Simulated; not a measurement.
# BMoW: one candidate of a structure search, part 3 of 4

The task: take a trial cell of BMoW to zero force and stress.

DFT PBE, scalar-relativistic, plane waves, PAW. Earlier steps stand in the parts before.

### Step 5. Full relaxation

The end of the coarse run is made exact in the group found at a tolerance of 0.06 Å and reduced to its primitive cell.

input.yaml

```yaml
crystal:
  lattice:
    - [4.3655442223, 0.0, 0.0]
    - [-2.1827721111, 3.7806721978, 0.0]
    - [0.0, 0.0, 5.3505786706]
  atoms:
    - { symbol: B, position: [0.0, 0.0, 0.5077535278] }
    - { symbol: B, position: [0.0, 0.0, 0.8344056041] }
    - { symbol: Mo, position: [0.3333333333, 0.6666666667, 0.3200962331] }
    - { symbol: Mo, position: [0.6666666667, 0.3333333333, 0.3200962331] }
    - { symbol: W, position: [0.3333333333, 0.6666666667, 0.8206485509] }
    - { symbol: W, position: [0.6666666667, 0.3333333333, 0.8206485509] }
basis:
  ecutwfc: 420
kpoints:
  mp_grid: { grid: [12, 12, 8] }
hamiltonian:
  xc: pbe
scf:
  occupations: { method: gaussian, width: 0.1 }
output:
  forces: true
  stress: true
  eigenvalues: true
relax:
  adjacent_minimum: "off"
  f_tol: 0.01
  max_steps: 80
  cell: { stress_tol: 0.05 }
```

On the command line:

```
$ dft run input.yaml --threads 1 --pin off --max-ram 2560MiB --backend cpu --events-out ev --progress --plain --runs-dir out
```

The log of the run:

```text
Warning: RAYON_NUM_THREADS=1 ignored (pool sized by the plan → 1); use --threads N
Engine: dft, x86_64-unknown-linux-gnu
Pseudopotentials: kind: paw
Pseudopotential: B, paw, valence charge 3, recommended cutoff 420 eV (normal), B.paw
Pseudopotential: Mo, paw, valence charge 14, recommended cutoff 420 eV (normal), Mo.paw
Pseudopotential: W, paw, valence charge 14, recommended cutoff 420 eV (normal), W.paw
Functional definition: PBE
  parameter kappa = 0.804
  parameter beta = 0.06672455060314922
  exchange = pbe_x(kappa = kappa, mu = beta*pi^2/3)
  correlation = pbe_c(beta = beta)
Crystal: 6 atoms, lattice volume = 88.310 Å³
Basis set: ecut = 420 eV, 1751 PW (Γ), exchange–correlation on 60×60×72 points (8 copies of the dense FFT grid, shifted against one another)
Bands: 38, of which v1, the nominal top of the filled ones, is band 31 counted from 1 (30 counted from 0)
Symmetry: 12 space group operations
Space group: P6mm (ITA 183), of the structure as read, at distance tolerance 4.5e-5 Å
k-points: 95 of 1152 (time reversal used)
Non-local potential: B, projectors of the file, l = 0: 2, l = 1: 2, l = 2: 1
Non-local potential: Mo, projectors of the file, l = 0: 3, l = 1: 2, l = 2: 2, l = 3: 1
Non-local potential: W, projectors of the file, l = 0: 3, l = 1: 2, l = 2: 2, l = 3: 1
PAW form: soft (Blöchl's): semilocal exchange-correlation on the pseudo side does not see the compensation charge
PAW one-centre angular grid: B, 110 points (default); XC on 64 Gauss nodes
PAW one-centre angular grid: Mo, 590 points (default); XC on 64 Gauss nodes
PAW one-centre angular grid: W, 590 points (default); XC on 64 Gauss nodes
Initial density: superposition of atomic densities (neutral atoms: chi_scale 0, normalization atom), corrected by the library's trained network
Initial wavefunctions: pseudopotential atomic-orbital guess
Functional: x = pbe(κ = 0.804, μ = 0.2195149727645171), c = pbe(β = 0.06672455060314922)
SCF iter   1: F=—  HF=-30986.517961 eV  |F-HF|=—  |Δ(HF+E_count)|=         —  Δρ=6.02e-3  dr2=5.07e-2  ethr=1.77e-3  ⟨swp⟩=5.0  Hψ=14487  notcnv=0
preconditioner: auto → Kerker (q_TF=auto, 2.572 Å⁻¹)  [metal: Δε(μ)=0.008 eV  Ē_g=4.797 eV  σ=0.100 eV  W_gap=0.04  n_scr=22 (ndim 8)  ℏωp=21.6 eV  f_vac=0.000  D(μ)=5.16/eV (n_scr^D=52)]
SCF iter   2: F=—  HF=-30986.512043 eV  |F-HF|=—  |Δ(HF+E_count)|=   5.92e-3  Δρ=3.39e-3  dr2=1.65e-2  ethr=8.17e-5  ⟨swp⟩=1.0  Hψ=4370  notcnv=0  defer=1
SCF iter   3: F=—  HF=-30986.509525 eV  |F-HF|=—  |Δ(HF+E_count)|=   2.52e-3  Δρ=5.81e-4  dr2=4.99e-4  ethr=2.66e-5  ⟨swp⟩=2.0  Hψ=4802  notcnv=0  defer=1
SCF iter   4: F=—  HF=-30986.509503 eV  |F-HF|=—  |Δ(HF+E_count)|=   2.21e-5  Δρ=1.63e-4  dr2=2.85e-5  ethr=8.05e-7  ⟨swp⟩=2.0  Hψ=4820  notcnv=0  defer=1
SCF iter   5: F=—  HF=-30986.509499 eV  |F-HF|=—  |Δ(HF+E_count)|=   4.42e-6  Δρ=4.96e-5  dr2=3.34e-6  ethr=4.60e-8  ⟨swp⟩=2.1  Hψ=4241  notcnv=0  defer=1
SCF iter   6: F=—  HF=-30986.509499 eV  |F-HF|=—  |Δ(HF+E_count)|=   4.75e-7  Δρ=1.47e-5  dr2=3.21e-7  ethr=5.38e-9  ⟨swp⟩=2.0  Hψ=4581  notcnv=0  defer=1
SCF iter   7: F=-30986.509499 eV  HF=-30986.509499 eV  |F-HF|=1.85e-9  |Δ(HF+E_count)|=   2.00e-8  Δρ=3.34e-6  dr2=1.57e-8  ethr=1.61e-10  ⟨swp⟩=8.2  Hψ=13310  notcnv=0
SCF 1 converged in 7 iterations: F = -30986.509499 eV  dr2 = 1.57e-8
relax step   1: F+E_penalty+E_count = -30986.50949910 eV  Δ(F+E_penalty+E_count) = +0.000e0 eV  max|allowed force component| = 9.865e-2 eV/Å  Δτ_max = 0.0000 Å  P = -0.071 GPa  Ω = 88.310 Å³  (7 SCF iters, dr2 threshold 1.00e-7 eV, accepted)
Crystal: 6 atoms, lattice volume = 87.962 Å³
Initial density: handed on by an earlier stage of this run
Initial wavefunctions: those handed on with the density
iter 1 solved again at ethr=1.41e-5 eV; its pass at ethr=3.10e-3 eV (dr2=8.75e-3 eV) is discarded
SCF iter   1: F=—  HF=-30986.514031 eV  |F-HF|=—  |Δ(HF+E_count)|=         —  Δρ=2.58e-3  dr2=8.85e-3  ethr=1.41e-5  ⟨swp⟩=1.9  Hψ=18531  notcnv=0
preconditioner: auto → Kerker (q_TF=auto, 2.574 Å⁻¹)  [metal: Δε(μ)=0.020 eV  Ē_g=4.814 eV  σ=0.100 eV  W_gap=0.11  n_scr=22 (ndim 8)  ℏωp=21.7 eV  f_vac=0.000  D(μ)=5.47/eV (n_scr^D=58)]
SCF iter   2: F=—  HF=-30986.513325 eV  |F-HF|=—  |Δ(HF+E_count)|=   7.06e-4  Δρ=1.44e-3  dr2=2.58e-3  ethr=1.41e-5  ⟨swp⟩=1.0  Hψ=3610  notcnv=0
SCF iter   3: F=—  HF=-30986.513021 eV  |F-HF|=—  |Δ(HF+E_count)|=   3.04e-4  Δρ=1.54e-4  dr2=2.16e-5  ethr=4.17e-6  ⟨swp⟩=1.8  Hψ=4130  notcnv=0
SCF iter   4: F=—  HF=-30986.513024 eV  |F-HF|=—  |Δ(HF+E_count)|=   3.40e-6  Δρ=3.32e-5  dr2=9.68e-7  ethr=3.48e-8  ⟨swp⟩=2.0  Hψ=4922  notcnv=0
iter 5 did not close the SCF: its close was put off for the readings that it lacked (scf_convergence_deferred on its scf_iter line)
SCF iter   5: F=-30986.513024 eV  HF=-30986.513024 eV  |F-HF|=6.15e-9  |Δ(HF+E_count)|=   1.04e-7  Δρ=7.09e-6  dr2=5.45e-8  ethr=1.56e-9  ⟨swp⟩=2.1  Hψ=4855  notcnv=0
SCF iter   6: F=-30986.513024 eV  HF=-30986.513024 eV  |F-HF|=8.37e-11  |Δ(HF+E_count)|=   1.53e-9  Δρ=1.87e-6  dr2=4.03e-9  ethr=8.79e-11  ⟨swp⟩=2.5  Hψ=10732  notcnv=0
SCF 2 converged in 6 iterations: F = -30986.513024 eV  dr2 = 4.03e-9
relax step   2: F+E_penalty+E_count = -30986.51302435 eV  Δ(F+E_penalty+E_count) = -3.525e-3 eV  max|allowed force component| = 6.681e-2 eV/Å  Δτ_max = 0.0249 Å  P = +0.148 GPa  Ω = 87.962 Å³  energy of the carried Pulay correction = +1.900e-4 eV  (6 SCF iters, dr2 threshold 6.00e-7 eV, accepted)
Crystal: 6 atoms, lattice volume = 88.159 Å³
iter 1 solved again at ethr=3.87e-7 eV; its pass at ethr=3.10e-3 eV (dr2=2.40e-4 eV) is discarded
SCF iter   1: F=—  HF=-30986.513500 eV  |F-HF|=—  |Δ(HF+E_count)|=         —  Δρ=5.11e-4  dr2=2.63e-4  ethr=3.87e-7  ⟨swp⟩=2.8  Hψ=17365  notcnv=0
preconditioner: auto → Kerker (q_TF=auto, 2.573 Å⁻¹)  [metal: Δε(μ)=0.009 eV  Ē_g=4.808 eV  σ=0.100 eV  W_gap=0.05  n_scr=22 (ndim 8)  ℏωp=21.7 eV  f_vac=0.000  D(μ)=5.39/eV (n_scr^D=58)]
SCF iter   2: F=—  HF=-30986.513463 eV  |F-HF|=—  |Δ(HF+E_count)|=   3.79e-5  Δρ=2.80e-4  dr2=7.70e-5  ethr=3.87e-7  ⟨swp⟩=1.0  Hψ=3610  notcnv=0
SCF iter   3: F=—  HF=-30986.513448 eV  |F-HF|=—  |Δ(HF+E_count)|=   1.49e-5  Δρ=3.28e-5  dr2=1.65e-6  ethr=1.24e-7  ⟨swp⟩=2.1  Hψ=4759  notcnv=0
iter 4 did not close the SCF: its close was put off for the readings that it lacked (scf_convergence_deferred on its scf_iter line)
SCF iter   4: F=-30986.513447 eV  HF=-30986.513447 eV  |F-HF|=4.72e-8  |Δ(HF+E_count)|=   4.24e-7  Δρ=8.64e-6  dr2=8.60e-8  ethr=2.66e-9  ⟨swp⟩=2.0  Hψ=4955  notcnv=0
iter 5 did not close the SCF: its close was put off for the readings that it lacked (scf_convergence_deferred on its scf_iter line)
SCF iter   5: F=-30986.513447 eV  HF=-30986.513447 eV  |F-HF|=2.97e-9  |Δ(HF+E_count)|=   1.27e-8  Δρ=2.01e-6  dr2=6.20e-9  ethr=1.39e-10  ⟨swp⟩=2.0  Hψ=4918  notcnv=0
SCF iter   6: F=-30986.513447 eV  HF=-30986.513447 eV  |F-HF|=2.73e-10  |Δ(HF+E_count)|=   1.14e-9  Δρ=6.94e-7  dr2=7.81e-10  ethr=1.00e-11  ⟨swp⟩=1.9  Hψ=9551  notcnv=0
SCF 3 converged in 6 iterations: F = -30986.513447 eV  dr2 = 7.81e-10
relax step   3: F+E_penalty+E_count = -30986.51344719 eV  Δ(F+E_penalty+E_count) = -4.228e-4 eV  max|allowed force component| = 3.357e-2 eV/Å  Δτ_max = 0.0057 Å  P = -0.183 GPa  Ω = 88.159 Å³  energy of the carried Pulay correction = +8.204e-5 eV  (6 SCF iters, dr2 threshold 4.57e-7 eV, accepted)
Crystal: 6 atoms, lattice volume = 88.060 Å³
iter 1 solved again at ethr=5.15e-7 eV; its pass at ethr=3.10e-3 eV (dr2=3.19e-4 eV) is discarded
SCF iter   1: F=—  HF=-30986.513629 eV  |F-HF|=—  |Δ(HF+E_count)|=         —  Δρ=4.19e-4  dr2=3.18e-4  ethr=5.15e-7  ⟨swp⟩=2.1  Hψ=17081  notcnv=0
preconditioner: auto → Kerker (q_TF=auto, 2.573 Å⁻¹)  [metal: Δε(μ)=0.010 eV  Ē_g=4.814 eV  σ=0.100 eV  W_gap=0.06  n_scr=22 (ndim 8)  ℏωp=21.7 eV  f_vac=0.000  D(μ)=5.38/eV (n_scr^D=58)]
SCF iter   2: F=—  HF=-30986.513590 eV  |F-HF|=—  |Δ(HF+E_count)|=   3.89e-5  Δρ=2.09e-4  dr2=8.63e-5  ethr=5.13e-7  ⟨swp⟩=1.0  Hψ=3610  notcnv=0
SCF iter   3: F=—  HF=-30986.513566 eV  |F-HF|=—  |Δ(HF+E_count)|=   2.35e-5  Δρ=2.92e-5  dr2=2.14e-6  ethr=1.39e-7  ⟨swp⟩=2.0  Hψ=4874  notcnv=0
SCF iter   4: F=—  HF=-30986.513566 eV  |F-HF|=—  |Δ(HF+E_count)|=   4.88e-7  Δρ=9.11e-6  dr2=1.05e-7  ethr=3.45e-9  ⟨swp⟩=2.0  Hψ=4917  notcnv=0
iter 5 did not close the SCF: its close was put off for the readings that it lacked (scf_convergence_deferred on its scf_iter line)
SCF iter   5: F=-30986.513566 eV  HF=-30986.513566 eV  |F-HF|=2.27e-9  |Δ(HF+E_count)|=   1.97e-8  Δρ=2.17e-6  dr2=7.97e-9  ethr=1.70e-10  ⟨swp⟩=2.0  Hψ=4831  notcnv=0
SCF iter   6: F=-30986.513566 eV  HF=-30986.513566 eV  |F-HF|=5.46e-11  |Δ(HF+E_count)|=  3.57e-10  Δρ=5.92e-7  dr2=4.91e-10  ethr=1.29e-11  ⟨swp⟩=2.0  Hψ=9755  notcnv=0
the search or the solves at the SCF's close seem to have found levels that the self-consistency loop had missed (the run counts 1). By its estimate they hold under 1e-12 electrons; where the run keeps them, the occupations were computed again with them
SCF 4 converged in 6 iterations: F = -30986.513566 eV  dr2 = 4.91e-10
relax step   4: F+E_penalty+E_count = -30986.51356597 eV  Δ(F+E_penalty+E_count) = -1.188e-4 eV  max|allowed force component| = 4.816e-3 eV/Å  Δτ_max = 0.0023 Å  P = +0.105 GPa  Ω = 88.060 Å³  energy of the carried Pulay correction = +1.365e-4 eV  (6 SCF iters, dr2 threshold 9.48e-8 eV, accepted)
Crystal: 6 atoms, lattice volume = 88.096 Å³
iter 1 solved again at ethr=1.69e-8 eV; its pass at ethr=3.10e-3 eV (dr2=1.05e-5 eV) is discarded
SCF iter   1: F=—  HF=-30986.513578 eV  |F-HF|=—  |Δ(HF+E_count)|=         —  Δρ=8.33e-5  dr2=1.12e-5  ethr=1.69e-8  ⟨swp⟩=2.1  Hψ=17075  notcnv=0
preconditioner: auto → Kerker (q_TF=auto, 2.573 Å⁻¹)  [metal: Δε(μ)=0.010 eV  Ē_g=4.811 eV  σ=0.100 eV  W_gap=0.06  n_scr=22 (ndim 8)  ℏωp=21.7 eV  f_vac=0.000  D(μ)=5.39/eV (n_scr^D=58)]
SCF iter   2: F=—  HF=-30986.513570 eV  |F-HF|=—  |Δ(HF+E_count)|=   8.55e-6  Δρ=4.62e-5  dr2=3.68e-6  ethr=1.69e-8  ⟨swp⟩=1.0  Hψ=3610  notcnv=0
SCF iter   3: F=—  HF=-30986.513569 eV  |F-HF|=—  |Δ(HF+E_count)|=   8.09e-7  Δρ=7.10e-6  dr2=1.30e-7  ethr=5.94e-9  ⟨swp⟩=2.0  Hψ=4858  notcnv=0
iter 4 did not close the SCF: its close was put off for the readings that it lacked (scf_convergence_deferred on its scf_iter line)
SCF iter   4: F=-30986.513569 eV  HF=-30986.513569 eV  |F-HF|=3.79e-9  |Δ(HF+E_count)|=   3.37e-8  Δρ=2.63e-6  dr2=8.15e-9  ethr=2.09e-10  ⟨swp⟩=2.0  Hψ=4915  notcnv=0
iter 5 did not close the SCF: its close was put off for the readings that it lacked (scf_convergence_deferred on its scf_iter line)
SCF iter   5: F=-30986.513569 eV  HF=-30986.513569 eV  |F-HF|=1.31e-10  |Δ(HF+E_count)|=  7.46e-10  Δρ=6.82e-7  dr2=6.33e-10  ethr=1.31e-11  ⟨swp⟩=2.0  Hψ=4855  notcnv=0
SCF iter   6: F=-30986.513569 eV  HF=-30986.513569 eV  |F-HF|=7.28e-12  |Δ(HF+E_count)|=  1.82e-11  Δρ=2.07e-7  dr2=6.91e-11  ethr=1.02e-12  ⟨swp⟩=1.2  Hψ=8937  notcnv=0
SCF 5 converged in 6 iterations: F = -30986.513569 eV  dr2 = 6.91e-11
relax step   5: F+E_penalty+E_count = -30986.51356877 eV  Δ(F+E_penalty+E_count) = -2.808e-6 eV  max|allowed force component| = 2.169e-3 eV/Å  Δτ_max = 0.0003 Å  P = +0.005 GPa  Ω = 88.096 Å³  energy of the carried Pulay correction = +1.165e-4 eV  (6 SCF iters, dr2 threshold 5.17e-8 eV, accepted)
Initial wavefunctions: pseudopotential atomic-orbital guess (no wavefunctions were taken with the density)
iter 1 solved again at ethr=4.35e-8 eV; its pass at ethr=3.10e-3 eV (dr2=2.70e-5 eV) is discarded
SCF iter   1: F=—  HF=-30986.513412 eV  |F-HF|=—  |Δ(HF+E_count)|=         —  Δρ=1.53e-5  dr2=2.68e-8  ethr=4.35e-8  ⟨swp⟩=3.3  Hψ=24030  notcnv=0
SCF iter   2: F=—  HF=-30986.513416 eV  |F-HF|=—  |Δ(HF+E_count)|=   3.60e-6  Δρ=8.00e-6  dr2=6.87e-9  ethr=4.32e-11  ⟨swp⟩=3.0  Hψ=7297  notcnv=0
SCF iter   3: F=—  HF=-30986.513416 eV  |F-HF|=—  |Δ(HF+E_count)|=   1.60e-8  Δρ=6.12e-7  dr2=1.13e-10  ethr=1.11e-11  ⟨swp⟩=2.1  Hψ=5459  notcnv=0
iter 4 did not close the SCF: its close was put off for the readings that it lacked (scf_convergence_deferred on its scf_iter line)
SCF iter   4: F=-30986.513416 eV  HF=-30986.513416 eV  |F-HF|=2.18e-11  |Δ(HF+E_count)|=  8.37e-11  Δρ=1.42e-7  dr2=1.05e-11  ethr=1.00e-12  ⟨swp⟩=1.0  Hψ=3610  notcnv=0
iter 5 did not close the SCF: its close was put off for the readings that it lacked (scf_convergence_deferred on its scf_iter line)
SCF iter   5: F=-30986.513416 eV  HF=-30986.513416 eV  |F-HF|=1.09e-11  |Δ(HF+E_count)|=  1.09e-11  Δρ=3.44e-8  dr2=1.57e-12  ethr=1.00e-12  ⟨swp⟩=1.0  Hψ=3610  notcnv=0
iter 6 did not close the SCF: its close was put off for the readings that it lacked (scf_convergence_deferred on its scf_iter line)
SCF iter   6: F=-30986.513416 eV  HF=-30986.513416 eV  |F-HF|=7.28e-12  |Δ(HF+E_count)|=    0.00e0  Δρ=9.38e-9  dr2=1.47e-13  ethr=1.00e-12  ⟨swp⟩=1.0  Hψ=3610  notcnv=0
iter 7 did not close the SCF: its close was put off for the readings that it lacked (scf_convergence_deferred on its scf_iter line)
SCF iter   7: F=-30986.513416 eV  HF=-30986.513416 eV  |F-HF|=1.09e-11  |Δ(HF+E_count)|=  1.09e-11  Δρ=2.80e-9  dr2=1.33e-14  ethr=1.00e-12  ⟨swp⟩=1.0  Hψ=3610  notcnv=0
SCF iter   8: F=-30986.513416 eV  HF=-30986.513416 eV  |F-HF|=3.64e-12  |Δ(HF+E_count)|=  1.46e-11  Δρ=7.16e-10  dr2=4.55e-16  ethr=1.00e-12  ⟨swp⟩=1.5  Hψ=7728  notcnv=0
SCF 6 converged in 8 iterations: F = -30986.513416 eV  dr2 = 4.55e-16
relax step   6: F+E_penalty+E_count = -30986.51341583 eV  Δ(F+E_penalty+E_count) = +1.529e-4 eV  max|allowed force component| = 2.007e-3 eV/Å  Δτ_max = 0.0000 Å  P = +0.004 GPa  Ω = 88.096 Å³  stress off target by 8.32e-3 GPa  SCF on the basis re-selected at this cell (its energy is not comparable with the rows above)  (8 SCF iters)
basis re-selected at this cell: Δ(F+E_penalty+E_count) = +1.529e-4 eV, ΔP = -0.001 GPa vs the last step (what re-selecting the basis moved, of the pressure what is left beyond the Pulay correction that the steps carried, after the strain that the cell walked since its last selection, with what the two solves' SCF thresholds leave and, on support functions, any second-order correction that the steps lacked; it is no measure of the basis error at this ecutwfc). This SCF's stress stands 8.32e-3 GPa from its target on what of the cell is left free (relax.cell.stress_tol is 5.00e-2 GPa) and its largest allowed force component is 2.01e-3 eV/Å (relax.f_tol is 1.00e-2 eV/Å): within both
SCF converged after 8 iterations
Free energy (F): -30986.513416 eV
Harris-Foulkes:  -30986.513416 eV  (|F-HF|=3.64e-12)
Internal energy: -30986.486467 eV  (E = F + TS)
E sigma→0 (E₀):  -30986.499941 eV
Entropy (-TS):   -0.026949 eV (-4.492 meV/atom)
Fermi energy:    16.936685 eV
--- Per-component energies (eV) ---
  E_band       = -475.150120
  E_kinetic    = 1871.564697
  E_local      = -3930.096446  (includes V_loc(G=0)·N_el)
  E_nonlocal   = 319.427268
  E_hartree    = 1407.335617
  E_xc         = -959.311790
  E_vxc        = -1004.363905  (∫ρ·V_xc dr)
  E_paw        = -23687.118369  (= ΣΔE_a)
  E_vpaw       = -546.352927  (= ΣTr[D̂ρ^β])
  E_aug_tail   = -0.000040  (compensation charges beyond the density's cutoff)
  E_ewald      = -6008.287402
  E_smearing   = -0.026949  (= −TS)
  E_closure    = 0.000000  (closes the sum)
  Σ components = -30986.513416   (vs F -30986.513416, Δ=0.00e0)
--- Forces (eV/Å), atoms counted from 1 ---
  atom   1  B      0.00000000     0.00000000     0.00092317
  atom   2  B      0.00000000    -0.00000000    -0.00200694
  atom   3  Mo     0.00000000     0.00000000     0.00005862
  atom   4  Mo    -0.00000000     0.00000000     0.00005862
  atom   5  W     -0.00000000    -0.00000000     0.00048323
  atom   6  W      0.00000000     0.00000000     0.00048323
  max |Σ_I F_I| component: 6.47e-8 eV/Å
--- Stress (GPa, compression-positive) ---
        0.008325       0.000000      -0.000000
        0.000000       0.008325      -0.000000
       -0.000000      -0.000000      -0.004731
  P = ⅓ Tr σ = 0.0040 GPa (0.040 kbar)
--- Band table (eV; the first three rows and the last of 95) ---
  k-point 0: bands = ["-57.1054", "-56.8685", "-44.1378", "-43.7458", "-21.8921", "-21.8921", "-21.6571", "-21.3198", "-20.7148", "-20.7148", "-18.6388", "-18.6388", "-18.2371", "-17.9218", "-17.4564", "-17.4564", "6.1333", "11.0078", "12.1113", "12.2514", "12.2514", "12.8358", "12.8544", "12.8544", "14.2495", "15.0057", "15.0057", "15.7876", "15.7876", "16.2938", "16.2938", "16.8827", "16.8827", "17.5650", "17.9546", "17.9546", "19.4313", "20.4353"]
  k-point 1: bands = ["-57.1054", "-56.8685", "-44.1379", "-43.7460", "-21.8919", "-21.8919", "-21.6438", "-21.3088", "-20.7147", "-20.7147", "-18.6392", "-18.6392", "-18.2567", "-17.9379", "-17.4566", "-17.4566", "6.1746", "10.7428", "12.2697", "12.2697", "12.3325", "12.9597", "12.9597", "13.0873", "14.4687", "14.9018", "14.9018", "15.7415", "15.7415", "16.4697", "16.4697", "16.8667", "16.8667", "17.5016", "17.6878", "17.6878", "19.3751", "20.2160"]
  k-point 2: bands = ["-57.1054", "-56.8685", "-44.1383", "-43.7462", "-21.8914", "-21.8914", "-21.6113", "-21.2818", "-20.7144", "-20.7144", "-18.6401", "-18.6401", "-18.3045", "-17.9770", "-17.4572", "-17.4572", "6.2787", "10.2865", "12.3161", "12.3161", "12.8481", "13.2687", "13.2687", "13.6085", "14.6980", "14.6980", "15.1141", "15.5392", "15.5392", "16.8242", "16.8242", "16.8992", "16.8992", "17.1766", "17.1766", "17.2261", "19.2024", "19.6728"]
  k-point 94: bands = ["-56.9879", "-56.9879", "-43.9455", "-43.9455", "-22.0479", "-21.4043", "-21.4043", "-21.3124", "-21.3124", "-20.5370", "-18.7980", "-18.2044", "-18.2044", "-18.0535", "-18.0535", "-17.2805", "7.4147", "10.5704", "11.8894", "11.8894", "13.1389", "13.5388", "13.6742", "13.6742", "14.9720", "14.9720", "15.2364", "15.2364", "15.5664", "15.8032", "15.8032", "16.8180", "16.9618", "16.9618", "17.5841", "17.5841", "18.0711", "18.6929"]
--- Relaxed structure (5 steps of the walk, 5 accepted, 1 SCFs on fresh bases) ---
  F+E_penalty+E_count = -30986.51341583 eV   max|allowed force component| = 2.007e-3 eV/Å   (the final SCF, on the basis selected at the relaxed cell)
  cell:  # Å, volume = 88.0963 Å³
    - [4.372238971016365, -2.8911749052235475e-11, -5.664097785434372e-34]
    - [-2.186119485483144, 3.786470020330962, 4.194619051489284e-34]
    - [5.399438949675346e-34, 1.92837105345548e-34, 5.321320569333111]
  atoms:
    - { symbol: B, position: [9.00579218374432e-36, 1.5564252030579588e-35, 0.5118283949592017] }
    - { symbol: B, position: [3.1790013738472145e-35, 5.377274703627357e-35, 0.8383472190117979] }
    - { symbol: Mo, position: [0.3333333333333334, 0.6666666666666667, 0.318370323684774] }
    - { symbol: Mo, position: [0.6666666666666667, 0.3333333333333333, 0.318370323684774] }
    - { symbol: W, position: [0.3333333333333334, 0.6666666666666667, 0.8183662192797265] }
    - { symbol: W, position: [0.6666666666666667, 0.3333333333333333, 0.8183662192797265] }
```

It took 2.7 min on 1 thread of Intel Xeon Platinum 8259CL at 2.50GHz (Skylake/Cascade Lake), shared host; peak memory 0.58 GiB.

Relaxation path:

```
step  energy from step 1 (eV/cell)  largest force component (eV/Å)  pressure (GPa)  volume (Å³)
   1                        0.0000                          0.0987           -0.07        88.31
   2                       -0.0035                          0.0668            0.15        87.96
   3                       -0.0039                          0.0336           -0.18        88.16
   4                       -0.0041                          0.0048            0.10        88.06
   5                       -0.0041                          0.0022            0.00        88.10
   6                       -0.0039                          0.0020            0.00        88.10
```

Step 1 is the start. Step 6 repeats the geometry before it on a plane-wave basis chosen anew for that cell, so its energy need not be comparable with the rows above.

|  | before | after | change |
| --- | --- | --- | --- |
| a (Å) | 4.366 | 4.372 | +0.2 % |
| b (Å) | 4.366 | 4.372 | +0.2 % |
| c (Å) | 5.351 | 5.321 | -0.5 % |
| volume (Å³/atom) | 14.72 | 14.68 | -0.2 % |
| shortest distance (Å) | 1.748 | 1.738 | -0.6 % |
| space group (0.01 Å) | P6mm | P6mm | same |

Forces and stress were held to the start's 12 operations: a distortion of lower symmetry was not tested.

[end of part 3 of 4]
